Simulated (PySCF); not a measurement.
# VCl₆ (-3): ligand-field states, part 2 of 2

PySCF 2.14.0. Atoms count from 0. The steps go on from the part before.

## Step 6: Ligand-field states: state-averaged CASSCF (polar angle and twist at [52, 30]°) in water

Job settings and geometry (Å):

```
{"job": {"kind": "lf", "basis": {"metal": "x2c-TZVPall", "ligand": "x2c-SVPall"}, "nevpt": true, "solvent": "water", "reuse": true}, "charge": -3, "metal": "V", "open_shell": "d2"}
V      0.000000     0.000000     0.000000
Cl     1.788726    -0.479288     1.446804
Cl    -0.479288     1.788726     1.446804
Cl    -1.309438    -1.309438     1.446804
Cl     1.788726     0.479288    -1.446804
Cl    -1.309438     1.309438    -1.446804
Cl    -0.479288    -1.788726    -1.446804
```

Level: state-averaged CASSCF of the metal d shell, SC-NEVPT2 on the averaged canonical orbitals, state-interaction spin-orbit coupling.

Standard output:

```text
basis functions 156, electrons 128, active (2e, 5o)
start from the orbitals of the previous structure
stage 1: DIIS on the effective Fock matrix, level shift 0.30
cycle   1  E = -3711.3468237284  dE = -3.711e+03  max|g| = 1.031e+00
cycle   2  E = -3713.0921921516  dE = -1.745e+00  max|g| = 3.687e-01
cycle   3  E = -3713.2526708019  dE = -1.605e-01  max|g| = 9.726e-02
cycle   4  E = -3713.2687443551  dE = -1.607e-02  max|g| = 5.579e-02
cycle   5  E = -3713.2745793133  dE = -5.835e-03  max|g| = 5.213e-02
cycle   6  E = -3713.2797527945  dE = -5.173e-03  max|g| = 4.536e-02
cycle   7  E = -3713.2831759397  dE = -3.423e-03  max|g| = 3.766e-02
cycle   8  E = -3713.2855137523  dE = -2.338e-03  max|g| = 1.634e-02
cycle   9  E = -3713.2853553203  dE =  1.584e-04  max|g| = 2.994e-02
cycle  10  E = -3713.2847229152  dE =  6.324e-04  max|g| = 3.742e-02
cycle  11  E = -3713.2835737328  dE =  1.149e-03  max|g| = 4.944e-02
cycle  12  E = -3713.2799757013  dE =  3.598e-03  max|g| = 7.648e-02
cycle  13  E = -3713.2694673039  dE =  1.051e-02  max|g| = 1.279e-01
cycle  14  E = -3713.2378126352  dE =  3.165e-02  max|g| = 2.211e-01
cycle  15  E = -3713.1444699037  dE =  9.334e-02  max|g| = 4.022e-01
stage 2: quasi-Newton rotations from the point of smallest gradient
cycle  17  E = -3713.2865502084  dE = -1.036e-03  max|g| = 9.217e-03
cycle  18  E = -3713.2867213908  dE = -1.712e-04  max|g| = 5.517e-03
cycle  19  E = -3713.2867489836  dE = -2.759e-05  max|g| = 5.661e-04
cycle  20  E = -3713.2867501882  dE = -1.205e-06  max|g| = 1.204e-04
cycle  21  E = -3713.2867503179  dE = -1.297e-07  max|g| = 5.397e-05
cycle  22  E = -3713.2867503270  dE = -9.099e-09  max|g| = 1.669e-05
cycle  23  E = -3713.2867503278  dE = -8.340e-10  max|g| = 4.557e-06
converged average energy = -3713.2867503278

 mult deg   label        CASSCF/cm-1   NEVPT2/cm-1
   3   2   3E                  0.7           0.7
   3   1   3A2              2840.4        3122.3
   1   1   1A1             13037.1       10987.1
   1   2   1E              13852.0       11773.3
   3   2   3E              10586.5       12690.7
   3   1   3A1             10883.7       13129.0
   1   2   1E              15559.3       13805.2
   3   1   3A2             19248.2       20843.6
   3   2   3E              23578.8       22414.2
   1   2   1E              24991.1       24738.6
   1   1   1A1             26118.6       24886.2
   3   1   3A2             24372.6       25832.0
   1   1   1A1             27422.9       26251.7
   1   2   1E              28206.7       27902.4
   1   1   1A2             28697.3       28514.9
   1   2   1E              36469.2       38208.1
   1   1   1A1             56898.3       52185.5

spin-orbit levels / cm-1
      0.00  x2  3E 1.00
    144.52  x1  3E 1.00
    145.86  x1  3E 1.00
    294.30  x1  3E 1.00
    302.27  x1  3E 1.00
   3274.46  x2  3A2 1.00
   3279.37  x1  3A2 1.00
  11109.79  x1  1A1 0.98
  11908.01  x1  1E 0.98
  11908.44  x1  1E 0.98
  12773.55  x1  3E 0.99
  12805.71  x1  3E 0.98
  12836.40  x1  3E 0.97
  12837.52  x1  3E 0.97
  12914.61  x2  3E 1.00
  13285.94  x1  3A1 0.97
  13286.06  x1  3A1 0.97
  13289.13  x1  3A1 0.99
  13980.23  x1  1E 0.97
  13981.47  x1  1E 0.97
  20990.78  x1  3A2 1.00
  21001.16  x2  3A2 1.00
  22482.70  x1  3E 1.00
  22486.28  x1  3E 1.00
  22565.57  x1  3E 1.00
  22570.14  x1  3E 1.00
  22652.51  x1  3E 1.00
  22652.54  x1  3E 1.00
  24876.77  x1  1E 0.98
  24878.06  x1  1E 0.98
```

Run time: 12 s. Hardware: 1 thread of Arm Neoverse V1, shared host; peak memory 0.43 GiB.

Key values:

```tsv
quantity	value
spin-orbit constant ζ	173 cm⁻¹
```

Powder susceptibility:

```tsv
T (K)	χT (cm³ K/mol)	μ(eff)
2	0.036	0.53
20	0.118	0.97
100	0.470	1.94
300	0.927	2.72
```

## Step 7: Ligand-field states: state-averaged CASSCF (polar angle and twist at [50, 15]°) in water

Job settings and geometry (Å):

```
{"job": {"kind": "lf", "basis": {"metal": "x2c-TZVPall", "ligand": "x2c-SVPall"}, "nevpt": true, "solvent": "water", "reuse": true}, "charge": -3, "metal": "V", "open_shell": "d2"}
V      0.000000     0.000000     0.000000
Cl     1.784803    -0.234974     1.510551
Cl    -0.688908     1.663172     1.510551
Cl    -1.095895    -1.428198     1.510551
Cl     1.784803     0.234974    -1.510551
Cl    -1.095895     1.428198    -1.510551
Cl    -0.688908    -1.663172    -1.510551
```

With the program's defaults for keys left out, this is: state-averaged CASSCF of the metal d shell, SC-NEVPT2 on the averaged canonical orbitals, state-interaction spin-orbit coupling.

Standard output:

```text
basis functions 156, electrons 128, active (2e, 5o)
start from the orbitals of the previous structure
stage 1: DIIS on the effective Fock matrix, level shift 0.30
cycle   1  E = -3711.5317124803  dE = -3.712e+03  max|g| = 1.238e+00
cycle   2  E = -3713.0945394409  dE = -1.563e+00  max|g| = 2.763e-01
cycle   3  E = -3713.2376028215  dE = -1.431e-01  max|g| = 9.551e-02
cycle   4  E = -3713.2516602636  dE = -1.406e-02  max|g| = 6.639e-02
cycle   5  E = -3713.2564798665  dE = -4.820e-03  max|g| = 6.761e-02
cycle   6  E = -3713.2610728479  dE = -4.593e-03  max|g| = 5.172e-02
cycle   7  E = -3713.2642155523  dE = -3.143e-03  max|g| = 3.286e-02
cycle   8  E = -3713.2650677864  dE = -8.522e-04  max|g| = 3.345e-02
cycle   9  E = -3713.2648966852  dE =  1.711e-04  max|g| = 3.375e-02
cycle  10  E = -3713.2645395979  dE =  3.571e-04  max|g| = 3.722e-02
cycle  11  E = -3713.2640095684  dE =  5.300e-04  max|g| = 4.159e-02
cycle  12  E = -3713.2623481700  dE =  1.661e-03  max|g| = 5.280e-02
cycle  13  E = -3713.2585312643  dE =  3.817e-03  max|g| = 7.088e-02
cycle  14  E = -3713.2500971461  dE =  8.434e-03  max|g| = 1.027e-01
cycle  15  E = -3713.2322560649  dE =  1.784e-02  max|g| = 1.549e-01
stage 2: quasi-Newton rotations from the point of smallest gradient
cycle  17  E = -3713.2666666785  dE = -2.451e-03  max|g| = 9.711e-03
cycle  18  E = -3713.2669733119  dE = -3.066e-04  max|g| = 3.854e-03
cycle  19  E = -3713.2669918066  dE = -1.849e-05  max|g| = 2.456e-03
cycle  20  E = -3713.2669980872  dE = -6.281e-06  max|g| = 1.910e-04
cycle  21  E = -3713.2669982852  dE = -1.980e-07  max|g| = 6.023e-05
cycle  22  E = -3713.2669983138  dE = -2.858e-08  max|g| = 2.013e-05
cycle  23  E = -3713.2669983150  dE = -1.267e-09  max|g| = 7.938e-06
converged average energy = -3713.2669983150

 mult deg   label        CASSCF/cm-1   NEVPT2/cm-1
   3   2   3E                  0.1           0.1
   3   1   3A2              6087.1        6689.2
   1   1   1A1             12732.7       10640.7
   1   2   1E              13969.8       11872.7
   3   2   3E              10020.6       12016.2
   3   1   3A1             10534.2       12783.8
   3   1   3A2             14707.0       16148.1
   1   2   1E              17666.8       16181.5
   3   2   3E              23331.1       22017.1
   1   2   1E              23171.3       22914.1
   1   1   1A1             25780.0       24051.9
   3   1   3A2             24471.8       25762.9
   1   2   1E              27320.9       26795.4
   1   1   1A1             27794.2       27365.8
   1   1   1A2             28303.1       28077.6
   1   2   1E              35137.5       36603.0
   1   1   1A1             55595.9       50433.5

spin-orbit levels / cm-1
      0.00  x2  3E 1.00
    161.23  x1  3E 1.00
    161.36  x1  3E 1.00
    328.92  x1  3E 1.00
    330.56  x1  3E 1.00
   6848.64  x1  3A2 1.00
   6849.24  x2  3A2 1.00
  10769.76  x1  1A1 0.97
  12010.50  x1  1E 0.91 3E 0.07
  12010.74  x1  1E 0.91 3E 0.07
  12104.66  x1  3E 1.00
  12142.35  x1  3E 0.97
  12193.24  x1  3E 0.93 1E 0.07
  12194.05  x1  3E 0.93 1E 0.07
  12267.66  x1  3E 1.00
  12267.68  x1  3E 1.00
  12954.92  x1  3A1 1.00
  12963.66  x1  3A1 0.98
  12963.67  x1  3A1 0.98
  16248.48  x1  3A2 0.56 1E 0.43
  16248.52  x1  3A2 0.56 1E 0.43
  16322.05  x1  3A2 1.00
  16434.48  x1  1E 0.56 3A2 0.43
  16434.52  x1  1E 0.56 3A2 0.43
  22096.53  x1  3E 1.00
  22101.99  x1  3E 1.00
  22168.59  x1  3E 0.98
  22169.55  x1  3E 0.98
  22272.53  x1  3E 1.00
  22272.55  x1  3E 1.00
```

It took 12 s on 1 thread of Arm Neoverse V1, shared host; peak memory 0.42 GiB.

From this job:

```tsv
quantity	value
spin-orbit constant ζ	172 cm⁻¹
```

Powder susceptibility:

```tsv
T (K)	χT (cm³ K/mol)	μ(eff)
2	0.019	0.39
20	0.094	0.87
100	0.429	1.85
300	0.923	2.72
```

## Step 8: Ligand-field states: state-averaged CASSCF (polar angle and twist at [49.1, 0]°) in water

Job settings and geometry (Å):

```
{"job": {"kind": "lf", "basis": {"metal": "x2c-TZVPall", "ligand": "x2c-SVPall"}, "nevpt": true, "solvent": "water", "reuse": true}, "charge": -3, "metal": "V", "open_shell": "d2"}
V      0.000000     0.000000     0.000000
Cl     1.776256     0.000000     1.538641
Cl    -0.888128     1.538283     1.538641
Cl    -0.888128    -1.538283     1.538641
Cl     1.776256     0.000000    -1.538641
Cl    -0.888128     1.538283    -1.538641
Cl    -0.888128    -1.538283    -1.538641
```

Level: state-averaged CASSCF of the metal d shell, SC-NEVPT2 on the averaged canonical orbitals, state-interaction spin-orbit coupling.

Standard output:

```text
basis functions 156, electrons 128, active (2e, 5o)
start from the orbitals of the previous structure
stage 1: DIIS on the effective Fock matrix, level shift 0.30
cycle   1  E = -3711.7742720694  dE = -3.712e+03  max|g| = 1.204e+00
cycle   2  E = -3713.1105768268  dE = -1.336e+00  max|g| = 3.591e-01
cycle   3  E = -3713.2323934299  dE = -1.218e-01  max|g| = 1.055e-01
cycle   4  E = -3713.2430142662  dE = -1.062e-02  max|g| = 8.189e-02
cycle   5  E = -3713.2450922276  dE = -2.078e-03  max|g| = 8.902e-02
cycle   6  E = -3713.2491758283  dE = -4.084e-03  max|g| = 7.007e-02
cycle   7  E = -3713.2533933015  dE = -4.217e-03  max|g| = 4.729e-02
cycle   8  E = -3713.2544078003  dE = -1.014e-03  max|g| = 4.723e-02
cycle   9  E = -3713.2537229813  dE =  6.848e-04  max|g| = 5.136e-02
cycle  10  E = -3713.2527049545  dE =  1.018e-03  max|g| = 5.913e-02
cycle  11  E = -3713.2505120993  dE =  2.193e-03  max|g| = 7.314e-02
cycle  12  E = -3713.2457024906  dE =  4.810e-03  max|g| = 9.536e-02
cycle  13  E = -3713.2348963297  dE =  1.081e-02  max|g| = 1.333e-01
cycle  14  E = -3713.2146185829  dE =  2.028e-02  max|g| = 1.852e-01
cycle  15  E = -3713.1708516291  dE =  4.377e-02  max|g| = 2.607e-01
stage 2: quasi-Newton rotations from the point of smallest gradient
cycle  17  E = -3713.2568706011  dE = -2.463e-03  max|g| = 1.378e-02
cycle  18  E = -3713.2571991099  dE = -3.285e-04  max|g| = 4.080e-03
cycle  19  E = -3713.2572165160  dE = -1.741e-05  max|g| = 8.210e-04
cycle  20  E = -3713.2572182096  dE = -1.694e-06  max|g| = 7.000e-04
cycle  21  E = -3713.2572187580  dE = -5.483e-07  max|g| = 1.322e-04
cycle  22  E = -3713.2572187903  dE = -3.228e-08  max|g| = 3.078e-05
cycle  23  E = -3713.2572187945  dE = -4.264e-09  max|g| = 6.331e-06
converged average energy = -3713.2572187945

 mult deg   label        CASSCF/cm-1   NEVPT2/cm-1
   3   2   3E'                 0.1           0.1
   3   1   3A2'             9920.2        9803.1
   1   1   1A1'            12602.3       10496.0
   3   2   3E''             9786.2       11736.6
   1   2   1E'             14008.1       11907.6
   3   1   3A2''           10336.6       12543.7
   3   1   3A1''           10380.4       12634.6
   1   2   1E'             19400.7       17704.1
   1   2   1E''            21472.8       21563.5
   3   2   3E''            23217.3       21840.0
   1   1   1A1'            25631.2       23744.8
   3   1   3A2'            24482.8       25727.5
   1   2   1E''            26952.1       26305.6
   1   1   1A1''           27928.2       27765.3
   1   1   1A2''           28128.7       27887.5
   1   2   1E'             34648.0       35994.6
   1   1   1A1'            55058.0       49700.0

spin-orbit levels / cm-1
      0.00  x2  3E' 1.00
    167.22  x1  3E' 1.00
    167.40  x1  3E' 1.00
    341.94  x1  3E' 1.00
    341.95  x1  3E' 1.00
   9875.95  x1  3A2' 0.90 1A1' 0.08
   9964.11  x2  3A2' 0.99
  10702.79  x1  1A1' 0.89 3A2' 0.10
  11826.28  x1  3E'' 1.00
  11886.99  x1  3E'' 0.96
  11922.30  x1  3E'' 0.99
  11922.81  x1  3E'' 0.99
  11993.16  x1  3E'' 0.83 1E' 0.15
  11993.25  x1  3E'' 0.83 1E' 0.15
  12024.11  x1  1E' 0.74 3E'' 0.17 3A2'' 0.05
  12024.30  x1  1E' 0.74 3E'' 0.17 3A2'' 0.05
  12566.75  x1  3A2'' 0.54 3A1'' 0.35 1E' 0.11
  12566.79  x1  3A2'' 0.54 3A1'' 0.35 1E' 0.11
  12719.64  x1  3A2'' 1.00
  12810.58  x1  3A1'' 1.00
  13016.97  x2  3A1'' 0.60 3A2'' 0.40
  17884.63  x1  1E' 1.00
  17884.66  x1  1E' 1.00
  21646.44  x1  1E'' 0.81 3E'' 0.19
  21646.77  x1  1E'' 0.81 3E'' 0.19
  21923.93  x1  3E'' 1.00
  21929.72  x1  3E'' 1.00
  22099.03  x1  3E'' 0.81 1E'' 0.19
  22099.17  x1  3E'' 0.81 1E'' 0.19
  22102.92  x2  3E'' 1.00
```

It took 12 s on 1 thread of Arm Neoverse V1, shared host; peak memory 0.43 GiB.

From this job:

```tsv
quantity	value
spin-orbit constant ζ	172 cm⁻¹
```

Powder susceptibility:

```tsv
T (K)	χT (cm³ K/mol)	μ(eff)
2	0.015	0.34
20	0.087	0.84
100	0.415	1.82
300	0.923	2.72
```

## Step 9: The runs side by side

From the NEVPT2 states (cm⁻¹; the spread is that of the fitted one-electron ligand-field levels):

```tsv
step	setting	ground state	next state	orbital spread	Racah B	ζ	μ(eff), 300 K
2	as given	3T1g	1T2g at 11428	14452	763	174	2.71
3	polar angle and twist at [50, 60]	3Eg	3A2g at 480	14096	827	174	2.71
4	polar angle and twist at [59, 60]	3A2g	3Eg at 470	14397	843	174	2.73
5	polar angle and twist at [54.7356, 45]	3E	3A2 at 712	13691	837	174	2.72
6	polar angle and twist at [52, 30]	3E	3A2 at 3122	12745	821	173	2.72
7	polar angle and twist at [50, 15]	3E	3A2 at 6689	11801	805	172	2.72
8	polar angle and twist at [49.1, 0]	3E'	3A2' at 9803	11501	783	172	2.72
```

## Step 10: What came out

The summary covers parts 1 to 2.

```
                                                         quantity       value
   spin-orbit constant ζ (step 2, state-averaged CASSCF in water)    174 cm⁻¹
ground multiplicity, μ(eff) at 300 K (step 2, 6 donors at 2.35 Å)  3, 2.71 μB
ground multiplicity, μ(eff) at 300 K (step 3, 6 donors at 2.35 Å)  3, 2.71 μB
ground multiplicity, μ(eff) at 300 K (step 4, 6 donors at 2.35 Å)  3, 2.73 μB
ground multiplicity, μ(eff) at 300 K (step 5, 6 donors at 2.35 Å)  3, 2.72 μB
ground multiplicity, μ(eff) at 300 K (step 6, 6 donors at 2.35 Å)  3, 2.72 μB
ground multiplicity, μ(eff) at 300 K (step 7, 6 donors at 2.35 Å)  3, 2.72 μB
ground multiplicity, μ(eff) at 300 K (step 8, 6 donors at 2.35 Å)  3, 2.72 μB
```

In words: In step 2, χT goes from 0.05 at 2 K to 0.92 cm³ K/mol at 300 K, as higher levels fill or mix in. The spread of the ligand-field levels runs from 11501 cm⁻¹ (polar angle and twist at [49.1, 0]) to 14452 cm⁻¹ (as given); μ(eff) at 300 K: 2.71 to 2.73 μB.
